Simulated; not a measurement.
**LiHg: a short molecular-dynamics run**

Aim: set LiHg (a slab, 4 atoms, not relaxed) in motion for 40 steps of 1 fs under a Langevin thermostat at 2000 K, and see how temperature, energy and positions respond.

Program: an electronic-structure code. Level of theory: DFT PBE, plane waves, PAW, scalar-relativistic, no spin polarisation. These are calculated values, not measurements.

## Step 1: The structure to begin with

The cell holds 4 atoms (Hg2Li2): a = 3.334 Å, b = 3.172 Å, c = 15.542 Å, α = 90.00°, β = 90.00°, γ = 92.07°.

As a file:

```
Li Hg
1.0
     3.33393    0.00000    0.00000
    -0.11448    3.16965    0.00000
     0.00000    0.00000   15.54229
Li Hg
2 2
Cartesian
  1.6446 1.5807 0.8113
  1.6129 1.5532 4.2116
  3.2858 0.0014 2.5050
  0.0034 0.0254 5.7966
```

## Step 2: Molecular dynamics

The input, input.yaml:

```yaml
crystal:
  lattice:
    - [3.33393, 0.0, 0.0]
    - [-0.114484, 3.169652, 0.0]
    - [0.0, 0.0, 15.542294]
  atoms:
    - { symbol: Li, position: [0.510421, 0.498691, 0.052198] }
    - { symbol: Li, position: [0.500621, 0.490029, 0.270976] }
    - { symbol: Hg, position: [0.985592, 0.000432, 0.161176] }
    - { symbol: Hg, position: [0.001308, 0.008001, 0.372959] }
kpoints:
  mp_grid: { grid: [4, 5, 1] }
magnetization:
  spin_polarized: false
scf:
  occupations: { method: fermi_dirac, width: 0.05 }
hamiltonian:
  pseudopotentials: { kind: paw }
  xc: pbe
basis:
  ecutwfc: 420
md:
  timestep: 1.0
  n_steps: 40
  ensemble: nvt_langevin
  temperature: 2000.0
  initial_velocities: maxwell_boltzmann
  seed: 144879
```

Launch:

```console
$ dft run input.yaml --threads 2 --pin off --max-ram 2560MiB --backend cpu --events-out ev --progress --plain --runs-dir out
```

What it wrote:

```text
Warning: md: disabling space-group detection — thermal motion breaks the input geometry's symmetry, so no spatial operation reduces the k-mesh or symmetrises the density; time reversal is kept, so that k and −k are solved as one point where they differ and the mesh holds both, and exact exchange and, on two spinor components, a DFT+U term hold to it where the run has them: on two components no moment then forms, and a state that bears one, which a typed moment (crystal.atoms[].spin; refused beside efield: under a hybrid functional) reaches, can lie lower, under hf by electronvolts; crystal.symmetry.detect: false (a key that needs symmetry detection or time reversal refuses this as the deck is read) with time_reversal: false beside it drops time reversal too
Warning: RAYON_NUM_THREADS=2 ignored (pool sized by the plan → 2); use --threads N
Engine: dft, aarch64-unknown-linux-gnu
Pseudopotentials: kind: paw
Pseudopotential: Li, paw, valence charge 3, recommended cutoff 420 eV (normal), Li.paw
Pseudopotential: Hg, paw, valence charge 20, recommended cutoff 420 eV (normal), Hg.paw
Functional definition: PBE
  parameter kappa = 0.804
  parameter beta = 0.06672455060314922
  exchange = pbe_x(kappa = kappa, mu = beta*pi^2/3)
  correlation = pbe_c(beta = beta)
Crystal: 4 atoms, lattice volume = 164.242 Å³
Basis set: ecut = 420 eV, 3241 PW (Γ), exchange–correlation on 48×48×216 points (8 copies of the dense FFT grid, shifted against one another)
Bands: 28, of which v1, the nominal top of the filled ones, is band 23 counted from 1 (22 counted from 0)
Symmetry: 1 space group operations
k-points: 11 of 20 (time reversal used)
Non-local potential: Li, projectors of the file, l = 0: 3, l = 1: 2, l = 2: 1
Non-local potential: Hg, projectors of the file, l = 0: 3, l = 1: 2, l = 2: 2, l = 3: 1
PAW form: soft (Blöchl's): semilocal exchange-correlation on the pseudo side does not see the compensation charge
PAW one-centre angular grid: Li, 110 points (default); XC on 64 Gauss nodes
PAW one-centre angular grid: Hg, 590 points (default); XC on 64 Gauss nodes
Initial density: superposition of atomic densities (neutral atoms: chi_scale 0, normalization atom), corrected by the library's trained network
Initial wavefunctions: pseudopotential atomic-orbital guess
Functional: x = pbe(κ = 0.804, μ = 0.2195149727645171), c = pbe(β = 0.06672455060314922)
SCF iter   1: F=—  HF=-28037.013532 eV  |F-HF|=—  |Δ(HF+E_count)|=         —  Δρ=3.65e-3  dr2=3.33e-1  ethr=1.77e-3  ⟨swp⟩=8.8  Hψ=1467  notcnv=0
preconditioner: auto → LDOS  [insulator: Δε(μ)=0.165 eV  Ē_g=9.148 eV  σ=0.050 eV  W_gap=0.55  n_scr=30 (ndim 8)  ℏωp=14.8 eV  f_vac=0.488  D(μ)=2.04/eV (n_scr^D=6)  ε∞_Penn≈3.6  β→1.0]
SCF iter   2: F=—  HF=-28036.983530 eV  |F-HF|=—  |Δ(HF+E_count)|=   3.00e-2  Δρ=2.00e-3  dr2=1.14e-2  ethr=7.25e-4  ⟨swp⟩=2.0  Hψ=444  notcnv=0  defer=3
SCF iter   3: F=—  HF=-28036.983173 eV  |F-HF|=—  |Δ(HF+E_count)|=   3.57e-4  Δρ=8.99e-4  dr2=5.35e-3  ethr=2.49e-5  ⟨swp⟩=2.0  Hψ=519  notcnv=0  defer=3
SCF iter   4: F=—  HF=-28036.982690 eV  |F-HF|=—  |Δ(HF+E_count)|=   4.82e-4  Δρ=2.56e-4  dr2=8.33e-4  ethr=1.16e-5  ⟨swp⟩=2.0  Hψ=427  notcnv=0  defer=3
SCF iter   5: F=—  HF=-28036.982661 eV  |F-HF|=—  |Δ(HF+E_count)|=   2.89e-5  Δρ=7.92e-5  dr2=1.37e-5  ethr=1.81e-6  ⟨swp⟩=1.3  Hψ=308  notcnv=0  defer=3
SCF iter   6: F=—  HF=-28036.982636 eV  |F-HF|=—  |Δ(HF+E_count)|=   2.49e-5  Δρ=3.07e-5  dr2=2.17e-6  ethr=2.98e-8  ⟨swp⟩=2.0  Hψ=466  notcnv=0  defer=3
SCF iter   7: F=—  HF=-28036.982655 eV  |F-HF|=—  |Δ(HF+E_count)|=   1.90e-5  Δρ=1.40e-5  dr2=1.24e-6  ethr=4.73e-9  ⟨swp⟩=2.1  Hψ=467  notcnv=0  defer=3
SCF iter   8: F=—  HF=-28036.982655 eV  |F-HF|=—  |Δ(HF+E_count)|=   5.53e-8  Δρ=5.40e-6  dr2=1.16e-7  ethr=2.69e-9  ⟨swp⟩=2.1  Hψ=429  notcnv=0  defer=3
SCF iter   9: F=—  HF=-28036.982655 eV  |F-HF|=—  |Δ(HF+E_count)|=   1.76e-8  Δρ=2.41e-6  dr2=2.32e-8  ethr=2.51e-10  ⟨swp⟩=2.6  Hψ=478  notcnv=0  defer=3
SCF iter  10: F=—  HF=-28036.982655 eV  |F-HF|=—  |Δ(HF+E_count)|=  5.28e-10  Δρ=1.12e-6  dr2=4.33e-9  ethr=5.04e-11  ⟨swp⟩=2.1  Hψ=451  notcnv=0  defer=3
SCF iter  11: F=-28036.982655 eV  HF=-28036.982655 eV  |F-HF|=1.16e-10  |Δ(HF+E_count)|=  2.55e-10  Δρ=4.31e-7  dr2=3.53e-10  ethr=8.70e-12  ⟨swp⟩=4.1  Hψ=1008  notcnv=0
SCF 1 converged in 11 iterations: F = -28036.982655 eV  dr2 = 3.53e-10
md step     0: t =     0.00 fs  T =  1500.0 K  F+E_penalty+E_count = -28036.98265532 eV  E_kin = 0.775560 eV  (11 SCF iters)
Initial density: handed on by an earlier stage of this run
Initial wavefunctions: those handed on with the density
iter 1 solved again at ethr=5.97e-7 eV; its pass at ethr=3.10e-3 eV (dr2=2.74e-4 eV) is discarded
SCF iter   1: F=—  HF=-28036.979670 eV  |F-HF|=—  |Δ(HF+E_count)|=         —  Δρ=2.65e-4  dr2=2.67e-4  ethr=5.97e-7  ⟨swp⟩=2.8  Hψ=1834  notcnv=0
preconditioner: auto → LDOS  [metal: Δε(μ)=0.052 eV  Ē_g=9.126 eV  σ=0.050 eV  W_gap=0.25  n_scr=30 (ndim 8)  ℏωp=14.8 eV  f_vac=0.486  D(μ)=3.01/eV (n_scr^D=8)  β→1.0]
SCF iter   2: F=—  HF=-28036.979647 eV  |F-HF|=—  |Δ(HF+E_count)|=   2.27e-5  Δρ=2.03e-4  dr2=1.03e-4  ethr=5.80e-7  ⟨swp⟩=2.3  Hψ=504  notcnv=0
SCF iter   3: F=—  HF=-28036.979640 eV  |F-HF|=—  |Δ(HF+E_count)|=   6.87e-6  Δρ=5.32e-5  dr2=1.69e-5  ethr=2.23e-7  ⟨swp⟩=2.0  Hψ=568  notcnv=0
SCF iter   4: F=—  HF=-28036.979657 eV  |F-HF|=—  |Δ(HF+E_count)|=   1.73e-5  Δρ=1.68e-5  dr2=2.31e-6  ethr=3.66e-8  ⟨swp⟩=2.5  Hψ=467  notcnv=0
SCF iter   5: F=—  HF=-28036.979647 eV  |F-HF|=—  |Δ(HF+E_count)|=   1.00e-5  Δρ=1.07e-5  dr2=2.00e-7  ethr=5.03e-9  ⟨swp⟩=2.0  Hψ=446  notcnv=0
SCF iter   6: F=—  HF=-28036.979647 eV  |F-HF|=—  |Δ(HF+E_count)|=   3.37e-8  Δρ=2.21e-6  dr2=9.82e-9  ethr=4.35e-10  ⟨swp⟩=2.0  Hψ=537  notcnv=0
SCF iter   7: F=-28036.979647 eV  HF=-28036.979647 eV  |F-HF|=2.69e-10  |Δ(HF+E_count)|=   4.47e-9  Δρ=5.95e-7  dr2=6.56e-10  ethr=8.70e-12  ⟨swp⟩=5.0  Hψ=1027  notcnv=0
SCF 2 converged in 7 iterations: F = -28036.979647 eV  dr2 = 6.56e-10
md step     1: t =     1.00 fs  T =  1490.2 K  F+E_penalty+E_count = -28036.97964731 eV  E_kin = 0.770514 eV  (7 SCF iters)
iter 1 solved again at ethr=7.16e-7 eV; its pass at ethr=3.10e-3 eV (dr2=3.29e-4 eV) is discarded
SCF iter   1: F=—  HF=-28036.975077 eV  |F-HF|=—  |Δ(HF+E_count)|=         —  Δρ=2.62e-4  dr2=3.11e-4  ethr=7.16e-7  ⟨swp⟩=2.8  Hψ=1837  notcnv=0
preconditioner: auto → LDOS  [metal: Δε(μ)=0.058 eV  Ē_g=9.116 eV  σ=0.050 eV  W_gap=0.28  n_scr=30 (ndim 8)  ℏωp=14.8 eV  f_vac=0.486  D(μ)=2.97/eV (n_scr^D=8)  β→1.0]
SCF iter   2: F=—  HF=-28036.975052 eV  |F-HF|=—  |Δ(HF+E_count)|=   2.56e-5  Δρ=1.98e-4  dr2=1.04e-4  ethr=6.76e-7  ⟨swp⟩=2.1  Hψ=470  notcnv=0
SCF iter   3: F=—  HF=-28036.975014 eV  |F-HF|=—  |Δ(HF+E_count)|=   3.80e-5  Δρ=6.68e-5  dr2=2.41e-5  ethr=2.26e-7  ⟨swp⟩=2.0  Hψ=568  notcnv=0
SCF iter   4: F=—  HF=-28036.975016 eV  |F-HF|=—  |Δ(HF+E_count)|=   1.96e-6  Δρ=2.15e-5  dr2=3.89e-6  ethr=5.23e-8  ⟨swp⟩=2.4  Hψ=481  notcnv=0
SCF iter   5: F=—  HF=-28036.975031 eV  |F-HF|=—  |Δ(HF+E_count)|=   1.54e-5  Δρ=1.18e-5  dr2=2.65e-7  ethr=8.46e-9  ⟨swp⟩=2.0  Hψ=439  notcnv=0
SCF iter   6: F=—  HF=-28036.975031 eV  |F-HF|=—  |Δ(HF+E_count)|=   3.28e-8  Δρ=2.51e-6  dr2=1.30e-8  ethr=5.77e-10  ⟨swp⟩=2.0  Hψ=539  notcnv=0
SCF iter   7: F=-28036.975031 eV  HF=-28036.975031 eV  |F-HF|=1.46e-11  |Δ(HF+E_count)|=   4.83e-9  Δρ=7.02e-7  dr2=1.01e-9  ethr=8.70e-12  ⟨swp⟩=5.0  Hψ=1035  notcnv=0
SCF 3 converged in 7 iterations: F = -28036.975031 eV  dr2 = 1.01e-9
md step     2: t =     2.00 fs  T =  1399.5 K  F+E_penalty+E_count = -28036.97503114 eV  E_kin = 0.723617 eV  (7 SCF iters)
[... from here on, the SCF cycles and remarks between the steps are left out ...]
md step     3: t =     3.00 fs  T =  1318.6 K  F+E_penalty+E_count = -28036.96992510 eV  E_kin = 0.681753 eV  (7 SCF iters)
md step     4: t =     4.00 fs  T =  1374.3 K  F+E_penalty+E_count = -28036.96499484 eV  E_kin = 0.710559 eV  (7 SCF iters)
md step     5: t =     5.00 fs  T =  1328.7 K  F+E_penalty+E_count = -28036.95953507 eV  E_kin = 0.687012 eV  (5 SCF iters)
md step     6: t =     6.00 fs  T =  1243.8 K  F+E_penalty+E_count = -28036.95320195 eV  E_kin = 0.643119 eV  (4 SCF iters)
md step     7: t =     7.00 fs  T =  1066.6 K  F+E_penalty+E_count = -28036.94713671 eV  E_kin = 0.551492 eV  (6 SCF iters)
md step     8: t =     8.00 fs  T =  1161.7 K  F+E_penalty+E_count = -28036.94105715 eV  E_kin = 0.600626 eV  (4 SCF iters)
md step     9: t =     9.00 fs  T =  1014.5 K  F+E_penalty+E_count = -28036.93465913 eV  E_kin = 0.524562 eV  (5 SCF iters)
md step    10: t =    10.00 fs  T =   976.7 K  F+E_penalty+E_count = -28036.92863465 eV  E_kin = 0.504992 eV  (7 SCF iters)
md step    11: t =    11.00 fs  T =  1098.0 K  F+E_penalty+E_count = -28036.92305917 eV  E_kin = 0.567692 eV  (5 SCF iters)
md step    12: t =    12.00 fs  T =  1196.7 K  F+E_penalty+E_count = -28036.91760365 eV  E_kin = 0.618720 eV  (5 SCF iters)
md step    13: t =    13.00 fs  T =  1390.8 K  F+E_penalty+E_count = -28036.91182513 eV  E_kin = 0.719074 eV  (5 SCF iters)
md step    14: t =    14.00 fs  T =  1318.1 K  F+E_penalty+E_count = -28036.90542532 eV  E_kin = 0.681493 eV  (5 SCF iters)
md step    15: t =    15.00 fs  T =  1425.5 K  F+E_penalty+E_count = -28036.89843413 eV  E_kin = 0.737019 eV  (5 SCF iters)
md step    16: t =    16.00 fs  T =  1392.1 K  F+E_penalty+E_count = -28036.89158688 eV  E_kin = 0.719758 eV  (4 SCF iters)
md step    17: t =    17.00 fs  T =  1312.8 K  F+E_penalty+E_count = -28036.88586758 eV  E_kin = 0.678762 eV  (5 SCF iters)
md step    18: t =    18.00 fs  T =  1372.8 K  F+E_penalty+E_count = -28036.88117716 eV  E_kin = 0.709792 eV  (4 SCF iters)
md step    19: t =    19.00 fs  T =  1441.4 K  F+E_penalty+E_count = -28036.87630059 eV  E_kin = 0.745241 eV  (5 SCF iters)
md step    20: t =    20.00 fs  T =  1229.7 K  F+E_penalty+E_count = -28036.87093456 eV  E_kin = 0.635783 eV  (8 SCF iters)
md step    21: t =    21.00 fs  T =  1174.9 K  F+E_penalty+E_count = -28036.86500527 eV  E_kin = 0.607466 eV  (4 SCF iters)
md step    22: t =    22.00 fs  T =  1281.7 K  F+E_penalty+E_count = -28036.85837991 eV  E_kin = 0.662714 eV  (5 SCF iters)
md step    23: t =    23.00 fs  T =  1345.3 K  F+E_penalty+E_count = -28036.85335447 eV  E_kin = 0.695559 eV  (5 SCF iters)
md step    24: t =    24.00 fs  T =  1463.6 K  F+E_penalty+E_count = -28036.85060974 eV  E_kin = 0.756750 eV  (6 SCF iters)
md step    25: t =    25.00 fs  T =  1599.6 K  F+E_penalty+E_count = -28036.84900928 eV  E_kin = 0.827061 eV  (5 SCF iters)
md step    26: t =    26.00 fs  T =  1793.6 K  F+E_penalty+E_count = -28036.84819580 eV  E_kin = 0.927382 eV  (4 SCF iters)
md step    27: t =    27.00 fs  T =  1457.4 K  F+E_penalty+E_count = -28036.84835213 eV  E_kin = 0.753510 eV  (4 SCF iters)
md step    28: t =    28.00 fs  T =  1435.7 K  F+E_penalty+E_count = -28036.85070364 eV  E_kin = 0.742335 eV  (5 SCF iters)
md step    29: t =    29.00 fs  T =  1545.3 K  F+E_penalty+E_count = -28036.85458963 eV  E_kin = 0.798965 eV  (4 SCF iters)
md step    30: t =    30.00 fs  T =  1524.0 K  F+E_penalty+E_count = -28036.85920136 eV  E_kin = 0.787980 eV  (7 SCF iters)
md step    31: t =    31.00 fs  T =  1758.9 K  F+E_penalty+E_count = -28036.86492319 eV  E_kin = 0.909439 eV  (4 SCF iters)
md step    32: t =    32.00 fs  T =  1693.3 K  F+E_penalty+E_count = -28036.87138859 eV  E_kin = 0.875509 eV  (6 SCF iters)
md step    33: t =    33.00 fs  T =  1679.6 K  F+E_penalty+E_count = -28036.87741133 eV  E_kin = 0.868410 eV  (5 SCF iters)
md step    34: t =    34.00 fs  T =  1407.7 K  F+E_penalty+E_count = -28036.88173884 eV  E_kin = 0.727859 eV  (4 SCF iters)
md step    35: t =    35.00 fs  T =  1607.1 K  F+E_penalty+E_count = -28036.88483148 eV  E_kin = 0.830949 eV  (5 SCF iters)
md step    36: t =    36.00 fs  T =  1431.4 K  F+E_penalty+E_count = -28036.88727784 eV  E_kin = 0.740103 eV  (4 SCF iters)
md step    37: t =    37.00 fs  T =  1634.0 K  F+E_penalty+E_count = -28036.88936590 eV  E_kin = 0.844831 eV  (4 SCF iters)
md step    38: t =    38.00 fs  T =  1617.0 K  F+E_penalty+E_count = -28036.89058279 eV  E_kin = 0.836053 eV  (6 SCF iters)
md step    39: t =    39.00 fs  T =  1467.5 K  F+E_penalty+E_count = -28036.89017427 eV  E_kin = 0.758766 eV  (5 SCF iters)
iter 1 solved again at ethr=6.50e-7 eV; its pass at ethr=3.10e-3 eV (dr2=2.99e-4 eV) is discarded
SCF iter   1: F=—  HF=-28036.888459 eV  |F-HF|=—  |Δ(HF+E_count)|=         —  Δρ=2.91e-4  dr2=2.93e-4  ethr=6.50e-7  ⟨swp⟩=2.8  Hψ=1781  notcnv=0
preconditioner: auto → LDOS  [metal: Δε(μ)=0.040 eV  Ē_g=9.165 eV  σ=0.050 eV  W_gap=0.20  n_scr=30 (ndim 8)  ℏωp=14.8 eV  f_vac=0.492  D(μ)=3.16/eV (n_scr^D=8)  β→1.0]
SCF iter   2: F=—  HF=-28036.888421 eV  |F-HF|=—  |Δ(HF+E_count)|=   3.82e-5  Δρ=2.53e-4  dr2=1.91e-4  ethr=6.36e-7  ⟨swp⟩=2.1  Hψ=501  notcnv=0
SCF iter   3: F=—  HF=-28036.888392 eV  |F-HF|=—  |Δ(HF+E_count)|=   2.91e-5  Δρ=4.80e-5  dr2=1.01e-5  ethr=4.15e-7  ⟨swp⟩=2.0  Hψ=469  notcnv=0
SCF iter   4: F=—  HF=-28036.888374 eV  |F-HF|=—  |Δ(HF+E_count)|=   1.81e-5  Δρ=2.15e-5  dr2=2.32e-6  ethr=2.19e-8  ⟨swp⟩=2.1  Hψ=481  notcnv=0
SCF iter   5: F=—  HF=-28036.888382 eV  |F-HF|=—  |Δ(HF+E_count)|=   7.84e-6  Δρ=9.28e-6  dr2=3.10e-7  ethr=5.05e-9  ⟨swp⟩=2.1  Hψ=454  notcnv=0
SCF iter   6: F=—  HF=-28036.888382 eV  |F-HF|=—  |Δ(HF+E_count)|=   5.23e-8  Δρ=2.79e-6  dr2=2.10e-8  ethr=6.74e-10  ⟨swp⟩=2.0  Hψ=433  notcnv=0
SCF iter   7: F=-28036.888382 eV  HF=-28036.888382 eV  |F-HF|=4.04e-10  |Δ(HF+E_count)|=   4.05e-9  Δρ=9.10e-7  dr2=2.24e-9  ethr=8.70e-12  ⟨swp⟩=5.0  Hψ=1133  notcnv=0
SCF 41 converged in 7 iterations: F = -28036.888382 eV  dr2 = 2.24e-9
md step    40: t =    40.00 fs  T =  1457.4 K  F+E_penalty+E_count = -28036.88838166 eV  E_kin = 0.753511 eV  (7 SCF iters)
SCF converged after 7 iterations
Free energy (F): -28036.888382 eV
Harris-Foulkes:  -28036.888382 eV  (|F-HF|=4.04e-10)
Internal energy: -28036.864602 eV  (E = F + TS)
E sigma→0 (E₀):  -28036.876492 eV
Entropy (-TS):   -0.023779 eV (-5.945 meV/atom)
Fermi energy:    2.905558 eV
--- Per-component energies (eV) ---
  E_band       = -1435.706814
  E_kinetic    = 1252.939098
  E_local      = -23492.960821  (includes V_loc(G=0)·N_el)
  E_nonlocal   = 75.572089
  E_hartree    = 11095.511740
  E_xc         = -463.398722
  E_vxc        = -553.632560  (∫ρ·V_xc dr)
  E_paw        = -19930.337897  (= ΣΔE_a)
  E_vpaw       = -908.649926  (= ΣTr[D̂ρ^β])
  E_aug_tail   = 0.001877  (compensation charges beyond the density's cutoff)
  E_ewald      = 3425.808035
  E_smearing   = -0.023779  (= −TS)
  E_closure    = 0.000000  (closes the sum)
  Σ components = -28036.888382   (vs F -28036.888382, Δ=0.00e0)
--- Forces (eV/Å), atoms counted from 1 ---
  atom   1  Li    -0.10702659     0.21737426     0.07348684
  atom   2  Li    -0.12892646     0.05969700     0.05511401
  atom   3  Hg     0.11031498    -0.08524856    -0.46118232
  atom   4  Hg     0.12564056    -0.19182021     0.33256592
  max |Σ_I F_I| component: 1.56e-5 eV/Å
--- MD trajectory: 40 steps, t = 0.0 → 40.0 fs ---
  final state: T = 1457.4 K   F+E_penalty+E_count = -28036.88838166 eV   E_kin = 0.753511 eV
```

Wall time 58 s (2 threads of an Arm CPU, shared host); peak memory 0.44 GiB.

## Step 3: What the atoms did

One step in 3; energies are changes from step 0; msd is the mean square displacement from the start, the centre of mass held:

| time (fs) | T (K) | potential energy change (meV/atom) | msd Li (Å²) | msd Hg (Å²) |
| --- | --- | --- | --- | --- |
| 0.0 | 1500 | 0.0 | 0.000 | 0.000 |
| 3.0 | 1319 | 3.2 | 0.002 | 0.000 |
| 6.0 | 1244 | 7.4 | 0.008 | 0.001 |
| 9.0 | 1015 | 12.0 | 0.017 | 0.002 |
| 12.0 | 1197 | 16.3 | 0.027 | 0.003 |
| 15.0 | 1425 | 21.1 | 0.041 | 0.005 |
| 18.0 | 1373 | 25.4 | 0.053 | 0.007 |
| 21.0 | 1175 | 29.4 | 0.067 | 0.009 |
| 24.0 | 1464 | 33.0 | 0.081 | 0.012 |
| 27.0 | 1457 | 33.6 | 0.092 | 0.015 |
| 30.0 | 1524 | 30.9 | 0.094 | 0.019 |
| 33.0 | 1680 | 26.3 | 0.089 | 0.023 |
| 36.0 | 1431 | 23.8 | 0.089 | 0.027 |
| 39.0 | 1468 | 23.1 | 0.089 | 0.031 |
| 40.0 | 1457 | 23.6 | 0.090 | 0.032 |

time (fs), T (K) and a bar:
```
      0.0       1500 ###################
      2.0       1400 ################
      3.0       1319 #############
      5.0       1329 #############
      7.0       1067 ###
      9.0       1015 #
     10.0        977 
     12.0       1197 ########
     14.0       1318 #############
     16.0       1392 ###############
     17.0       1313 ############
     19.0       1441 #################
     21.0       1175 #######
     23.0       1345 ##############
     24.0       1464 ##################
     26.0       1794 ##############################
     28.0       1436 #################
     30.0       1524 ####################
     31.0       1759 #############################
     33.0       1680 ##########################
     35.0       1607 #######################
     37.0       1634 ########################
     38.0       1617 ########################
     40.0       1457 ##################
```

## Step 4: Positions and forces

Extended XYZ, with forces in eV/Å:

```xyz
4
Lattice="3.334 0.000 0.000 -0.114 3.170 0.000 0.000 0.000 15.542" Properties=species:S:1:pos:R:3:forces:R:3 pbc="T T T" time_fs=5.0 T=1329 dE=0.0231
Li    1.637    1.533    0.736   -0.051    0.018    0.236
Li    1.575    1.524    4.193    0.049    0.147    0.020
Hg    3.297   -0.017    2.512    0.044   -0.057   -0.494
Hg   -0.011    0.048    5.789   -0.042   -0.108    0.237
4
Lattice="3.334 0.000 0.000 -0.114 3.170 0.000 0.000 0.000 15.542" Properties=species:S:1:pos:R:3:forces:R:3 pbc="T T T" time_fs=10.0 T=977 dE=0.0540
Li    1.629    1.464    0.680   -0.039    0.048    0.289
Li    1.516    1.506    4.170    0.160    0.187    0.036
Hg    3.297   -0.037    2.517   -0.034   -0.091   -0.578
Hg   -0.025    0.064    5.780   -0.088   -0.144    0.252
4
Lattice="3.334 0.000 0.000 -0.114 3.170 0.000 0.000 0.000 15.542" Properties=species:S:1:pos:R:3:forces:R:3 pbc="T T T" time_fs=15.0 T=1425 dE=0.0842
Li    1.651    1.389    0.655   -0.047    0.079    0.302
Li    1.471    1.519    4.117    0.238    0.152    0.132
Hg    3.301   -0.056    2.525   -0.090   -0.095   -0.660
Hg   -0.044    0.078    5.770   -0.100   -0.135    0.226
4
Lattice="3.334 0.000 0.000 -0.114 3.170 0.000 0.000 0.000 15.542" Properties=species:S:1:pos:R:3:forces:R:3 pbc="T T T" time_fs=20.0 T=1230 dE=0.1117
Li    1.656    1.325    0.647   -0.046    0.104    0.297
Li    1.441    1.545    4.063    0.289    0.078    0.233
Hg    3.304   -0.075    2.528   -0.149   -0.062   -0.727
Hg   -0.066    0.096    5.755   -0.094   -0.120    0.197
4
Lattice="3.334 0.000 0.000 -0.114 3.170 0.000 0.000 0.000 15.542" Properties=species:S:1:pos:R:3:forces:R:3 pbc="T T T" time_fs=25.0 T=1600 dE=0.1336
Li    1.643    1.258    0.663   -0.031    0.137    0.264
Li    1.419    1.558    4.024    0.336    0.029    0.311
Hg    3.312   -0.089    2.528   -0.222   -0.049   -0.754
Hg   -0.091    0.112    5.742   -0.083   -0.117    0.179
4
Lattice="3.334 0.000 0.000 -0.114 3.170 0.000 0.000 0.000 15.542" Properties=species:S:1:pos:R:3:forces:R:3 pbc="T T T" time_fs=30.0 T=1524 dE=0.1235
Li    1.670    1.203    0.705   -0.044    0.176    0.201
Li    1.445    1.574    4.035    0.269   -0.008    0.286
Hg    3.320   -0.100    2.524   -0.173   -0.045   -0.680
Hg   -0.120    0.133    5.729   -0.051   -0.123    0.193
4
Lattice="3.334 0.000 0.000 -0.114 3.170 0.000 0.000 0.000 15.542" Properties=species:S:1:pos:R:3:forces:R:3 pbc="T T T" time_fs=35.0 T=1607 dE=0.0978
Li    1.683    1.191    0.754   -0.053    0.204    0.138
Li    1.521    1.572    4.068    0.069    0.005    0.188
Hg    3.322   -0.109    2.518   -0.043   -0.063   -0.567
Hg   -0.151    0.155    5.719    0.026   -0.146    0.241
4
Lattice="3.334 0.000 0.000 -0.114 3.170 0.000 0.000 0.000 15.542" Properties=species:S:1:pos:R:3:forces:R:3 pbc="T T T" time_fs=40.0 T=1457 dE=0.0943
Li    1.731    1.207    0.802   -0.107    0.217    0.073
Li    1.591    1.561    4.110   -0.129    0.060    0.055
Hg    3.321   -0.114    2.510    0.110   -0.085   -0.461
Hg   -0.178    0.178    5.710    0.126   -0.192    0.333
```

## Step 5: Outcome

```
                             quantity                             value
                               length                  40 steps of 1 fs
     temperature, first and last step                   1500 and 1457 K
             temperature, second half  mean 1505 K, from 1175 to 1794 K
        potential energy, second half       +29 meV/atom from the start
mean square displacement, second half             Li 0.086, Hg 0.019 Å²
```

**Reading.** No atom gets farther than 0.42 Å from its start, with the drift of the whole removed, against a mean nearest distance of 2.8 Å. A run of 40 fs with 4 atoms shows the motion but fixes no equilibrium value.
